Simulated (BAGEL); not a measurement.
**Be2N2H6 ((HBe-mu-NH2)2) at HF/STO-3G (density fitting with qzvpp-jkfit)**

Aim: the vertical ionisation energy of Be2N2H6 ((HBe-mu-NH2)2) at HF/STO-3G (density fitting with qzvpp-jkfit), from 2 runs. 

Program for the calculation: BAGEL 1.2.2.

1 further run of the same task is left out (set aside as unsound or not needed). Runs told in other sessions of the task aren't counted.

### 1 The system as given

Be2N2H6: 10 atoms, total charge 0, spin state singlet. Geometry: a GFN2-xTB relaxation, a rough one for these elements and not checked as a minimum.

Bond lengths: Be1–N3 1.701 Å, N3–Be4 1.700 Å, Be1–N6 1.700 Å, Be4–N6 1.700 Å, Be1–H2 1.289 Å, Be4–H5 1.288 Å, N3–H7 1.012 Å, N3–H8 1.012 Å, N6–H9 1.011 Å, N6–H10 1.012 Å. Some angles: Be1–N3–Be4 75.7°, N3–Be1–N6 94.5°, N3–Be4–N6 94.5°, Be1–N6–Be4 75.7°, Be1–N3–H7 123.8°, Be1–N3–H8 113.4°, Be4–N3–H7 123.7°, Be4–N3–H8 113.6°, H2–Be1–N3 131.6°, H2–Be1–N6 131.5°.

### 2 A single-point energy at HF/STO-3G (density fitting with qzvpp-jkfit)

hf.json

```json
{ "bagel": [

{
  "title": "molecule",
  "basis": "sto-3g",
  "df_basis": "qzvpp-jkfit",
  "angstrom": "true",
  "geometry": [
    { "atom": "Be", "xyz": [    0.584630,    0.812780,   -0.389140 ] },
    { "atom": "H", "xyz": [    1.133520,    1.978690,   -0.384310 ] },
    { "atom": "N", "xyz": [    1.034230,   -0.649480,    0.353710 ] },
    { "atom": "Be", "xyz": [   -0.604830,   -0.457300,    0.760260 ] },
    { "atom": "H", "xyz": [   -1.220060,   -0.534600,    1.889720 ] },
    { "atom": "N", "xyz": [   -1.013580,    0.320630,   -0.695030 ] },
    { "atom": "H", "xyz": [    1.776570,   -0.729660,    1.036090 ] },
    { "atom": "H", "xyz": [    1.202220,   -1.398910,   -0.304940 ] },
    { "atom": "H", "xyz": [   -1.787770,    0.965360,   -0.783780 ] },
    { "atom": "H", "xyz": [   -1.104930,   -0.307510,   -1.482590 ] }
  ]
},
{
  "title": "hf"
},
{
  "title": "print",
  "file": "orbitals.molden",
  "orbitals": "true"
}

]}
```

Run with:

```sh
BAGEL_NUM_THREADS=1 BAGEL hf.json > hf.out
```

The log of the run:

```text
* using 1 threads per process

  ===============================================================
  ===============================================================

  *** Geometry ***

  { "atom" : "Be", "xyz" : [      1.104791,      1.535932,     -0.735368 ] },
  { "atom" : "H", "xyz" : [      2.142042,      3.739182,     -0.726241 ] },
  { "atom" : "N", "xyz" : [      1.954411,     -1.227339,      0.668415 ] },
  { "atom" : "Be", "xyz" : [     -1.142963,     -0.864172,      1.436683 ] },
  { "atom" : "H", "xyz" : [     -2.305579,     -1.010248,      3.571053 ] },
  { "atom" : "N", "xyz" : [     -1.915389,      0.605903,     -1.313416 ] },
  { "atom" : "H", "xyz" : [      3.357231,     -1.378858,      1.957926 ] },
  { "atom" : "H", "xyz" : [      2.271867,     -2.643557,     -0.576253 ] },
  { "atom" : "H", "xyz" : [     -3.378396,      1.824266,     -1.481130 ] },
  { "atom" : "H", "xyz" : [     -2.088015,     -0.581110,     -2.801689 ] },

  Number of auxiliary basis functions:      364

  Since a DF basis is specified, we compute 2- and 3-index integrals:
    o Being stored without compression. Storage requirement is 0.002 GB

  Number of basis functions:       26
  Number of electrons      :       28

    * METHOD: MOLECULE                             0.09

  *** RHF ***

  === Nuclear Repulsion ===
    88.6172190661

      * DIIS with orbital gradients will be used.

  === RHF iteration (sto-3g) ===
      0       -139.96333116          0.01311751           0.01
      1       -140.01141305          0.00336370           0.01
      2       -140.01473324          0.00093795           0.01
      3       -140.01491414          0.00012167           0.01
      4       -140.01491823          0.00002170           0.01
      5       -140.01491836          0.00000339           0.01
      6       -140.01491836          0.00000072           0.01
      7       -140.01491836          0.00000016           0.01
      8       -140.01491836          0.00000004           0.01
      9       -140.01491836          0.00000001           0.01
    * SCF iteration converged.

    * Permanent dipole moment:
           (   -0.058445,     0.988113,     1.033079) a.u.

    * METHOD: HF                                   0.10

    * METHOD: PRINT                                0.00

  ===============================================================
```

Run time: 0.32 s. Hardware: 1 thread of Arm Neoverse V1, shared host.

### 3 The doublet cation

job.json

```json
{ "bagel": [

{
  "title": "molecule",
  "basis": "sto-3g",
  "df_basis": "qzvpp-jkfit",
  "angstrom": true,
  "geometry": [
    { "atom": "Be", "xyz": [    0.584630,    0.812780,   -0.389140 ] },
    { "atom": "H", "xyz": [    1.133520,    1.978690,   -0.384310 ] },
    { "atom": "N", "xyz": [    1.034230,   -0.649480,    0.353710 ] },
    { "atom": "Be", "xyz": [   -0.604830,   -0.457300,    0.760260 ] },
    { "atom": "H", "xyz": [   -1.220060,   -0.534600,    1.889720 ] },
    { "atom": "N", "xyz": [   -1.013580,    0.320630,   -0.695030 ] },
    { "atom": "H", "xyz": [    1.776570,   -0.729660,    1.036090 ] },
    { "atom": "H", "xyz": [    1.202220,   -1.398910,   -0.304940 ] },
    { "atom": "H", "xyz": [   -1.787770,    0.965360,   -0.783780 ] },
    { "atom": "H", "xyz": [   -1.104930,   -0.307510,   -1.482590 ] }
  ]
},
{
  "title": "uhf",
  "charge": 1,
  "nopen": 1
},
{
  "title": "print",
  "file": "orbitals.molden",
  "orbitals": true
}

]}
```

Run with:

```sh
BAGEL_NUM_THREADS=1 BAGEL job.json > job.out
```

The log of the run:

```text
* using 1 threads per process

  ===============================================================
  ===============================================================

  *** Geometry ***

  { "atom" : "Be", "xyz" : [      1.104791,      1.535932,     -0.735368 ] },
  { "atom" : "H", "xyz" : [      2.142042,      3.739182,     -0.726241 ] },
  { "atom" : "N", "xyz" : [      1.954411,     -1.227339,      0.668415 ] },
  { "atom" : "Be", "xyz" : [     -1.142963,     -0.864172,      1.436683 ] },
  { "atom" : "H", "xyz" : [     -2.305579,     -1.010248,      3.571053 ] },
  { "atom" : "N", "xyz" : [     -1.915389,      0.605903,     -1.313416 ] },
  { "atom" : "H", "xyz" : [      3.357231,     -1.378858,      1.957926 ] },
  { "atom" : "H", "xyz" : [      2.271867,     -2.643557,     -0.576253 ] },
  { "atom" : "H", "xyz" : [     -3.378396,      1.824266,     -1.481130 ] },
  { "atom" : "H", "xyz" : [     -2.088015,     -0.581110,     -2.801689 ] },

  Number of auxiliary basis functions:      364

  Since a DF basis is specified, we compute 2- and 3-index integrals:
    o Being stored without compression. Storage requirement is 0.002 GB

  Number of basis functions:       26
  Number of electrons      :       28

    * METHOD: MOLECULE                             0.09

  *** Open-shell HF ***

  === Nuclear Repulsion ===
    88.6172190661

      * DIIS with orbital gradients will be used.

  === UHF iteration (sto-3g) ===
      0       -139.63586299          0.02448119           0.01
      1       -139.68166105          0.00695099           0.01
      2       -139.68711623          0.00234965           0.01
      3       -139.68845779          0.00136011           0.01
      4       -139.68906389          0.00082029           0.01
      5       -139.68956244          0.00023033           0.01
      6       -139.68961431          0.00008721           0.01
      7       -139.68964336          0.00005200           0.01
      8       -139.68966056          0.00002134           0.01
      9       -139.68966178          0.00000872           0.01
     10       -139.68966196          0.00000779           0.01
     11       -139.68966198          0.00000779           0.01
     12       -139.68966199          0.00000783           0.01
     13       -139.68966198          0.00000765           0.01
     14       -139.68966193          0.00000684           0.01
     15       -139.68966192          0.00000657           0.01
     16       -139.68966186          0.00000483           0.01
     17       -139.68966184          0.00000324           0.01
     18       -139.68966184          0.00000189           0.01
     19       -139.68966185          0.00000086           0.01
     20       -139.68966185          0.00000046           0.01
     21       -139.68966185          0.00000025           0.01
     22       -139.68966185          0.00000023           0.01
     23       -139.68966185          0.00000023           0.01
     24       -139.68966185          0.00000023           0.01
     25       -139.68966185          0.00000023           0.01
     26       -139.68966185          0.00000017           0.01
     27       -139.68966185          0.00000005           0.01
     28       -139.68966185          0.00000003           0.01
     29       -139.68966185          0.00000002           0.01
     30       -139.68966185          0.00000002           0.01
     31       -139.68966185          0.00000001           0.01
     32       -139.68966185          0.00000001           0.01
    * SCF iteration converged.

    * S^2 (UHF) is 0.7976

    * Permanent dipole moment:
           (   -0.027834,     0.454244,     0.476911) a.u.

    * METHOD: UHF                                  0.38

    * METHOD: PRINT                                0.00

  ===============================================================
```

Wall time 0.6 s (1 thread of Arm Neoverse V1, shared host).

### 4 Summary of results

At HF/STO-3G (density fitting with qzvpp-jkfit):

| quantity | value |
| --- | --- |
| singlet Be2N2H6: total energy | -140.01492 Eh |
| singlet Be2N2H6: dipole moment | 3.64 D |
| singlet Be2N2H6: HOMO energy | -9.37 eV |
| singlet Be2N2H6: LUMO energy | 5.97 eV |
| singlet Be2N2H6: HOMO–LUMO gap | 15.34 eV |
| doublet cation: total energy | -139.68966 Eh |
| doublet cation: ⟨S²⟩ | 0.798 |
| vertical ionisation energy (to the doublet cation) | 8.851 eV |

**Reading.** The vertical ionisation energy comes to 8.85 eV (854 kJ/mol). −ε(HOMO) before ionisation, 9.37 eV, is 0.52 eV above this ionisation energy. In a minimal basis such a difference can be off by several eV, whatever the method.
